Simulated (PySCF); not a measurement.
**Yb2OCl2: forces at shaken geometries**

Aim: move all atoms of relaxed Yb2OCl2 at random and read energies and forces. It is a constructed species; whether it can be made isn't addressed.

Computed with PySCF 2.14.0. Level: r2SCAN, Yb lcecp-0-SVP with ECP60, O def2-SVP, Cl def2-SVP; scalar-relativistic core potentials, no spin–orbit coupling.

2 further runs of the same task are left out: 2 for a known fault of the program.

## 1. The starting structure

5 atoms, charge 0, spin multiplicity 1.

Bond lengths: Yb1–O3 2.138 Å, Yb1–Cl4 2.634 Å, Yb2–O3 2.138 Å, Yb2–Cl5 2.634 Å. Angles: O3–Yb1–Cl4 180.0°, O3–Yb2–Cl5 180.0°, Yb1–O3–Yb2 180.0°.

Coordinates:

```
Yb    0.0000    0.0000    2.1383
Yb    0.0000    0.0000   -2.1383
O     0.0000    0.0000    0.0000
Cl    0.0000    0.0000    4.7721
Cl    0.0000    0.0000   -4.7721
```

Formal oxidation states: Yb +2. Each metal's 14 4f electrons lie in its core potential, so multiplicities, spins and levels count the valence alone. An earlier session relaxed this geometry at r2SCAN, Yb lcecp-0-SVP with ECP60, O def2-SVP, Cl def2-SVP (singlet, point group D∞h).

Its energy there is -1061.431604 Eh.

## 2. Atoms moved at random, σ = 0.15 Å

run.py (the lines that set the calculation) reads:

```python
mol = gto.M(atom='''
Yb    -0.04690     0.03755     2.08612
Yb     0.20999     0.22259    -2.24785
O     -0.16162    -0.04940     0.01027
Cl     0.06172    -0.13792     4.67291
Cl    -0.06318    -0.07282    -4.52145''',
    basis={'Yb': 'lcecp-0-SVP', 'O': 'def2-SVP', 'Cl': 'def2-SVP'},
    ecp={'Yb': 'lcecp-0-SVP'},
    charge=0, spin=0)
mf = dft.RKS(mol, xc='R2SCAN')
mf.grids.atom_grid = (50, 194)  # f atoms: unpruned, at least (60, 302)
mf = mf.density_fit()  # fitting sets: Yb AutoAux, O def2-universal-JKFIT, Cl def2-universal-JKFIT
mf.conv_tol = 1e-08; mf.max_cycle = 55
mf.kernel(dm0)  # dm0: the density of the relaxed state
```

The run is started by

```
$ OMP_NUM_THREADS=2 python run.py
```

Standard output:

```text
init E= -1061.40703497711
cycle= 1 E= -1061.39939670945  delta_E= 0.00764  |g|= 0.118  |ddm|= 0.824
cycle= 2 E= -1061.37868820467  delta_E= 0.0207  |g|= 0.332  |ddm|= 0.435
cycle= 3 E= -1061.40292932664  delta_E= -0.0242  |g|= 0.046  |ddm|= 0.31
cycle= 4 E= -1061.40342444834  delta_E= -0.000495  |g|= 0.00931  |ddm|= 0.0575
cycle= 5 E= -1061.40344490184  delta_E= -2.05e-05  |g|= 0.00226  |ddm|= 0.0133
cycle= 6 E= -1061.4034462543  delta_E= -1.35e-06  |g|= 0.00039  |ddm|= 0.0031
cycle= 7 E= -1061.40344629035  delta_E= -3.6e-08  |g|= 5.21e-05  |ddm|= 0.000428
cycle= 8 E= -1061.403446291  delta_E= -6.53e-10  |g|= 2.23e-05  |ddm|= 0.000109
Extra cycle  E= -1061.40344629091  delta_E= 9.05e-11  |g|= 2.82e-05  |ddm|= 8.2e-05
converged SCF energy = -1061.40344629091
```

It took 9 s on 2 threads of Arm Neoverse V1, shared host.

It gives: E = -1061.403446 Eh (+0.766 eV from the relaxed state), frontier levels not given, since the 4f levels lie in the core, Mulliken charge on Yb1 +0.75 e, largest force component 5.760 eV/Å. 

| atom | Fx | Fy | Fz (eV/Å) |
| --- | --- | --- | --- |
| Yb1 | -0.073 | 0.018 | 0.303 |
| Yb2 | 0.312 | 0.415 | 5.760 |
| O3 | 0.299 | 0.207 | -2.123 |
| Cl4 | 0.029 | -0.036 | 0.460 |
| Cl5 | -0.568 | -0.603 | -4.400 |

## 3. Atoms moved at random, σ = 0.06 Å

run.py (the lines that set the calculation) reads:

```python
mol = gto.M(atom='''
Yb     0.01657    -0.05497     2.08037
Yb     0.06916    -0.00954    -2.17497
O     -0.06697    -0.00576    -0.04661
Cl    -0.02155    -0.03272     4.77970
Cl     0.00278     0.10298    -4.63850''',
    basis={'Yb': 'lcecp-0-SVP', 'O': 'def2-SVP', 'Cl': 'def2-SVP'},
    ecp={'Yb': 'lcecp-0-SVP'},
    charge=0, spin=0)
mf = dft.RKS(mol, xc='R2SCAN')
mf.grids.atom_grid = (50, 194)  # f atoms: unpruned, at least (60, 302)
mf = mf.density_fit()  # fitting sets: Yb AutoAux, O def2-universal-JKFIT, Cl def2-universal-JKFIT
mf.conv_tol = 1e-08; mf.max_cycle = 55
mf.kernel(dm0)  # dm0: the density of the relaxed state
```

The run is started by

```
$ OMP_NUM_THREADS=2 python run.py
```

Standard output:

```text
init E= -1061.43597201974
cycle= 1 E= -1061.42546136491  delta_E= 0.0105  |g|= 0.037  |ddm|= 0.309
cycle= 2 E= -1061.42459436392  delta_E= 0.000867  |g|= 0.0746  |ddm|= 0.123
cycle= 3 E= -1061.42575047003  delta_E= -0.00116  |g|= 0.0216  |ddm|= 0.083
cycle= 4 E= -1061.4258508563  delta_E= -0.0001  |g|= 0.00384  |ddm|= 0.0247
cycle= 5 E= -1061.42585445394  delta_E= -3.6e-06  |g|= 0.000633  |ddm|= 0.00617
cycle= 6 E= -1061.42585458065  delta_E= -1.27e-07  |g|= 9.89e-05  |ddm|= 0.00109
cycle= 7 E= -1061.42585458309  delta_E= -2.44e-09  |g|= 2.84e-05  |ddm|= 0.000148
Extra cycle  E= -1061.42585458295  delta_E= 1.41e-10  |g|= 3.59e-05  |ddm|= 0.000105
converged SCF energy = -1061.42585458295
```

Wall time 8.7 s (2 threads of Arm Neoverse V1, shared host).

Result: E = -1061.425855 Eh (+0.156 eV from the relaxed state), frontier levels not given, since the 4f levels lie in the core, Mulliken charge on Yb1 +0.80 e, largest force component 1.829 eV/Å. 

| atom | Fx | Fy | Fz (eV/Å) |
| --- | --- | --- | --- |
| Yb1 | -0.043 | 0.009 | 0.481 |
| Yb2 | 0.056 | -0.089 | 1.517 |
| O3 | 0.042 | -0.009 | 0.266 |
| Cl4 | 0.006 | -0.003 | -0.435 |
| Cl5 | -0.062 | 0.092 | -1.829 |

## 4. Atoms moved at random, σ = 0.06 Å

run.py (the lines that set the calculation) reads:

```python
mol = gto.M(atom='''
Yb    -0.00249    -0.05337     2.12811
Yb     0.10115    -0.03111    -2.04888
O      0.02174    -0.03344     0.05534
Cl    -0.09381     0.01311     4.72198
Cl    -0.02659     0.10480    -4.85655''',
    basis={'Yb': 'lcecp-0-SVP', 'O': 'def2-SVP', 'Cl': 'def2-SVP'},
    ecp={'Yb': 'lcecp-0-SVP'},
    charge=0, spin=0)
mf = dft.RKS(mol, xc='R2SCAN')
mf.grids.atom_grid = (50, 194)  # f atoms: unpruned, at least (60, 302)
mf = mf.density_fit()  # fitting sets: Yb AutoAux, O def2-universal-JKFIT, Cl def2-universal-JKFIT
mf.conv_tol = 1e-08; mf.max_cycle = 55
mf.kernel(dm0)  # dm0: the density of the relaxed state
```

The run is started by

```
$ OMP_NUM_THREADS=2 python run.py
```

Standard output:

```text
init E= -1061.42458719641
cycle= 1 E= -1061.42536158969  delta_E= -0.000774  |g|= 0.0445  |ddm|= 0.275
cycle= 2 E= -1061.42418111526  delta_E= 0.00118  |g|= 0.0882  |ddm|= 0.141
cycle= 3 E= -1061.42577693928  delta_E= -0.0016  |g|= 0.0238  |ddm|= 0.0958
cycle= 4 E= -1061.42591137119  delta_E= -0.000134  |g|= 0.00301  |ddm|= 0.0279
cycle= 5 E= -1061.42591356281  delta_E= -2.19e-06  |g|= 0.000965  |ddm|= 0.00606
cycle= 6 E= -1061.42591386393  delta_E= -3.01e-07  |g|= 7.55e-05  |ddm|= 0.00167
cycle= 7 E= -1061.42591386527  delta_E= -1.34e-09  |g|= 3.51e-05  |ddm|= 0.000173
Extra cycle  E= -1061.42591386505  delta_E= 2.21e-10  |g|= 4.43e-05  |ddm|= 0.000135
converged SCF energy = -1061.42591386505
```

Wall time 8.6 s (2 threads of Arm Neoverse V1, shared host).

Result: E = -1061.425914 Eh (+0.155 eV from the relaxed state), frontier levels not given, since the 4f levels lie in the core, Mulliken charge on Yb1 +0.80 e, largest force component 1.454 eV/Å. 

| atom | Fx | Fy | Fz (eV/Å) |
| --- | --- | --- | --- |
| Yb1 | -0.016 | -0.024 | 0.872 |
| Yb2 | -0.035 | 0.053 | -1.454 |
| O3 | 0.020 | 0.007 | -0.827 |
| Cl4 | -0.013 | 0.013 | 0.376 |
| Cl5 | 0.044 | -0.049 | 1.032 |

## 5. The displacements side by side

| σ (Å) | energy rise (eV) | harmonic estimate −½ F·u (eV) | largest force component (eV/Å) |
| --- | --- | --- | --- |
| 0.15 | 0.766 | 0.813 | 5.76 |
| 0.06 | 0.156 | 0.167 | 1.83 |
| 0.06 | 0.155 | 0.150 | 1.45 |

Every displacement raises the energy. For a harmonic well the rise equals −½ F·u; the two differ by at most 7 % here (a move with σ = 0.06 Å), from anharmonicity, the grid and the small forces left at the relaxed point. These are double-zeta-type bases without diffuse functions. Spin–orbit coupling is left out.
